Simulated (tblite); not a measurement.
**GaCNOF2 (SMILES O=C=[N][Ga]([F])[F]): IPEA1-xTB**

What is the energy change on altering one bond length of GaCNOF2 at IPEA1-xTB? 

Program for the calculation: tblite 0.8.0.

28 further runs of the same task are left out: 28 set aside as unsound or not needed.

## (1) The structure to begin with

GaCNOF2: 6 atoms, total charge 0, spin state singlet. As SMILES, `O=C=[N][Ga]([F])[F]`. The shape is that of a PBE0-D4/def2-TZVP optimisation.

Bond lengths: O1–C2 1.160 Å, C2–N3 1.206 Å, N3–Ga4 1.797 Å, Ga4–F5 1.730 Å, Ga4–F6 1.725 Å. Angles: O1–C2–N3 175.9°, C2–N3–Ga4 140.4°, N3–Ga4–F5 122.6°, N3–Ga4–F6 120.2°, F5–Ga4–F6 117.2°.

## (2) Energy and forces at IPEA1-xTB

Contents of run.py:

```python
# IPEA1-xTB energy and gradient
import json
import numpy as np
from tblite.interface import Calculator
from tblite.interface import symbols_to_numbers

geometry = """
O      2.042300    -1.865700     0.595600
C      1.075800    -1.226700     0.539500
N      0.039400    -0.610700     0.545500
Ga    -0.761800     0.757700    -0.300000
F      0.001100     1.638800    -1.578900
F     -2.354700     1.242600     0.152100
"""
lines = [l.split() for l in geometry.strip().splitlines()]
symbols = [l[0] for l in lines]
numbers = np.array(symbols_to_numbers(symbols))
positions = np.array([l[1:4] for l in lines], float) / 0.529177210903

xtb = Calculator("IPEA1-xTB", numbers, positions, charge=0, uhf=0)
xtb.set("verbosity", 0)
xtb.set("accuracy", 0.1)
xtb.add("spin-polarization", 1.0)
res = xtb.singlepoint()

print(f"Energy: {res.get('energy') * 27.211386:.8f} eV")
eps = np.atleast_2d(res.get("orbital-energies")) * 27.211386
occ = np.atleast_2d(res.get("orbital-occupations"))
filled = occ.sum(axis=0) if eps.shape[0] == 1 else occ[0]
homo = np.nonzero(filled > 0.5)[0].max()
print("  MO   occupation   energy/eV")
for i in range(max(0, homo - 4), min(eps.shape[1], homo + 5)):
    print(f"{i + 1:4d} {filled[i]:10.4f} {eps[0, i]:12.4f}")
mu = res.get("dipole") * 2.541746
print(f"|mu|: {np.linalg.norm(mu):.4f} D, components " + " ".join(f"{c:.4f}" for c in mu))
q = res.get("charges")
g = res.get("gradient")
print("atom     charge      dE/dx        dE/dy        dE/dz   (Eh/bohr)")
for i, s in enumerate(symbols):
    print(f"{s:<2}{i + 1:<3} {q[i]:9.4f} {g[i, 0]:12.7f} {g[i, 1]:12.7f} {g[i, 2]:12.7f}")
print(f"gradient norm {np.linalg.norm(g):.6f} Eh/bohr")
out = {k: np.asarray(res.get(k)).tolist() for k in ("energy", "gradient", "charges", "dipole", "orbital-energies", "orbital-occupations")}
out.update(symbols=symbols, positions=(positions * 0.529177210903).tolist())
json.dump(out, open("results.json", "w"))
```

Launch:

```
$ python run.py
```

Standard output:

```text
Energy: -632.43523488 eV
  MO   occupation   energy/eV
  12     1.0000     -15.2316
  13     1.0000     -15.1930
  14     1.0000     -15.0819
  15     1.0000     -14.3510
  16     1.0000     -14.3196
  17     0.0000      -8.7255
  18     0.0000      -7.9304
  19     0.0000      -6.9387
  20     0.0000      -6.5664
|mu|: 1.0855 D, components 0.6017 -0.8007 0.4184
atom     charge      dE/dx        dE/dy        dE/dz   (Eh/bohr)
O 1     -0.1673    0.0244808   -0.0143176   -0.0003501
C 2      0.2973   -0.0144659    0.0078012    0.0008296
N 3     -0.2060   -0.0129307    0.0089346   -0.0011156
Ga4      0.5606    0.0198305   -0.0233109    0.0108514
F 5     -0.2389    0.0117087    0.0129675   -0.0190966
F 6     -0.2457   -0.0286234    0.0079252    0.0088813
gradient norm 0.063315 Eh/bohr
```

Wall time 0.28 s (1 thread of Intel Xeon at 2.70GHz, shared host).

## (3) The distorted shape

Contents of geom.xyz:

```xyz
6
start geometry
O      2.560508    -2.173705     0.592600
C      1.594008    -1.534705     0.536500
N      0.039400    -0.610700     0.545500
Ga    -0.761800     0.757700    -0.300000
F      0.001100     1.638800    -1.578900
F     -2.354700     1.242600     0.152100
```

Contents of script.py:

```python
# IPEA1-xTB energy and gradient
import json
import numpy as np
from tblite.interface import Calculator
from tblite.interface import symbols_to_numbers

symbols = list(map(str, np.loadtxt("geom.xyz", skiprows=2, usecols=0, dtype=str, ndmin=1)))
numbers = np.array(symbols_to_numbers(symbols))
positions = np.loadtxt("geom.xyz", skiprows=2, usecols=(1, 2, 3), ndmin=2) / 0.529177210903

xtb = Calculator("IPEA1-xTB", numbers, positions, charge=0, uhf=0)
xtb.set("accuracy", 0.1)
xtb.add("spin-polarization", 1.0)
wfn = xtb.singlepoint()

print(f"Total energy: {wfn.get('energy') * 627.5095:.8f} kcal/mol")
eps = np.atleast_2d(wfn.get("orbital-energies")) * 27.211386
occ = np.atleast_2d(wfn.get("orbital-occupations"))
filled = occ.sum(axis=0) if eps.shape[0] == 1 else occ[0]
homo = np.nonzero(filled > 0.5)[0].max()
print("  MO   occupation   energy/eV")
for i in range(max(0, homo - 4), min(eps.shape[1], homo + 5)):
    print(f"{i + 1:4d} {filled[i]:10.4f} {eps[0, i]:12.4f}")
mu = wfn.get("dipole") * 2.541746
print(f"dipole: {np.linalg.norm(mu):.4f} D, components " + " ".join(f"{c:.4f}" for c in mu))
q = wfn.get("charges")
g = wfn.get("gradient")
print("atom     charge      dE/dx        dE/dy        dE/dz   (Eh/bohr)")
for i, s in enumerate(symbols):
    print(f"{s:<2}{i + 1:<3} {q[i]:9.4f} {g[i, 0]:12.7f} {g[i, 1]:12.7f} {g[i, 2]:12.7f}")
print(f"gradient norm {np.linalg.norm(g):.6f} Eh/bohr")
out = {k: np.asarray(wfn.get(k)).tolist() for k in ("energy", "gradient", "charges", "dipole", "orbital-energies", "orbital-occupations")}
out.update(symbols=symbols, positions=(positions * 0.529177210903).tolist())
json.dump(out, open("results.json", "w"))
```

Launch:

```
$ python script.py
```

Standard output:

```text
------------------------------------------------------------
  cycle        total energy    energy error   density error
------------------------------------------------------------
      1     -21.71090281225  -2.1814696E+01   4.9786739E-01
      2     -20.20579040623   1.5051124E+00   7.4463685E-01
      3     -22.56587316103  -2.3600828E+00   2.7067326E-01
      4     -22.81595153449  -2.5007837E-01   1.5117034E-01
      5     -22.96906320502  -1.5311167E-01   7.9134973E-02
      6     -23.00452789205  -3.5464687E-02   1.5075553E-02
      7     -23.00443672700   9.1165052E-05   7.5049391E-03
      8     -23.00475934830  -3.2262130E-04   2.9407021E-03
      9     -23.00483786751  -7.8519211E-05   4.2433253E-04
     10     -23.00483789519  -2.7674613E-08   3.7390064E-04
     11     -23.00483818946  -2.9427105E-07   1.7968542E-04
     12     -23.00483841313  -2.2367475E-07   3.0283694E-05
     13     -23.00483842155  -8.4194376E-09   4.6378584E-06
     14     -23.00483842164  -8.7023722E-11   2.7225063E-06
     15     -23.00483842171  -6.8432371E-11   1.4234604E-07
------------------------------------------------------------

 total:                                   0.018 sec
Total energy: -14435.75465559 kcal/mol
  MO   occupation   energy/eV
  12     1.0000     -14.7175
  13     1.0000     -14.5620
  14     1.0000     -14.4657
  15     1.0000     -13.2062
  16     1.0000     -13.0762
  17     0.0000     -10.4122
  18     0.0000      -9.4524
  19     0.0000      -9.4425
  20     0.0000      -8.3270
dipole: 5.0359 D, components 3.8551 -3.1426 0.7889
atom     charge      dE/dx        dE/dy        dE/dz   (Eh/bohr)
O 1     -0.0005    0.1174704   -0.0717780    0.0012029
C 2      0.3096    0.0409119   -0.0381158    0.0129119
N 3     -0.2666   -0.1365129    0.1032460   -0.0203059
Ga4      0.4933   -0.0044232   -0.0091001    0.0111835
F 5     -0.2760    0.0097119    0.0062307   -0.0115209
F 6     -0.2598   -0.0271581    0.0095171    0.0065285
gradient norm 0.230907 Eh/bohr
```

Run time: 0.27 s. Hardware: 1 thread of Intel Xeon at 2.70GHz, shared host.

## (4) Summary of results

Level: IPEA1-xTB.

| quantity | value |
| --- | --- |
| first shape: total energy | -23.24157 Eh |
| first shape: dipole moment | 1.09 D |
| first shape: HOMO energy | -14.32 eV |
| first shape: LUMO energy | -8.73 eV |
| first shape: HOMO–LUMO gap | 5.59 eV |
| first shape: largest force on an atom | 1.670 eV/Å |
| distorted shape: total energy | -23.00484 Eh |
| distorted shape: dipole moment | 5.04 D |
| distorted shape: HOMO energy | -13.08 eV |
| distorted shape: LUMO energy | -10.41 eV |
| distorted shape: HOMO–LUMO gap | 2.66 eV |
| distorted shape: largest force on an atom | 8.863 eV/Å |
| energy change with the C2–N3 bond stretched from 1.206 to 1.809 Å | 6.442 eV |

In words: With the C2–N3 bond stretched from 1.206 to 1.809 Å the energy rises by 6.44 eV (622 kJ/mol). The first shape isn't relaxed at this level, so the change isn't measured from a minimum. The largest force (first shape) is 1.67 eV/Å: the shape isn't a stationary point for this species at this level. Mulliken charges (first shape) run from -0.25 on F6 to +0.56 on Ga4.
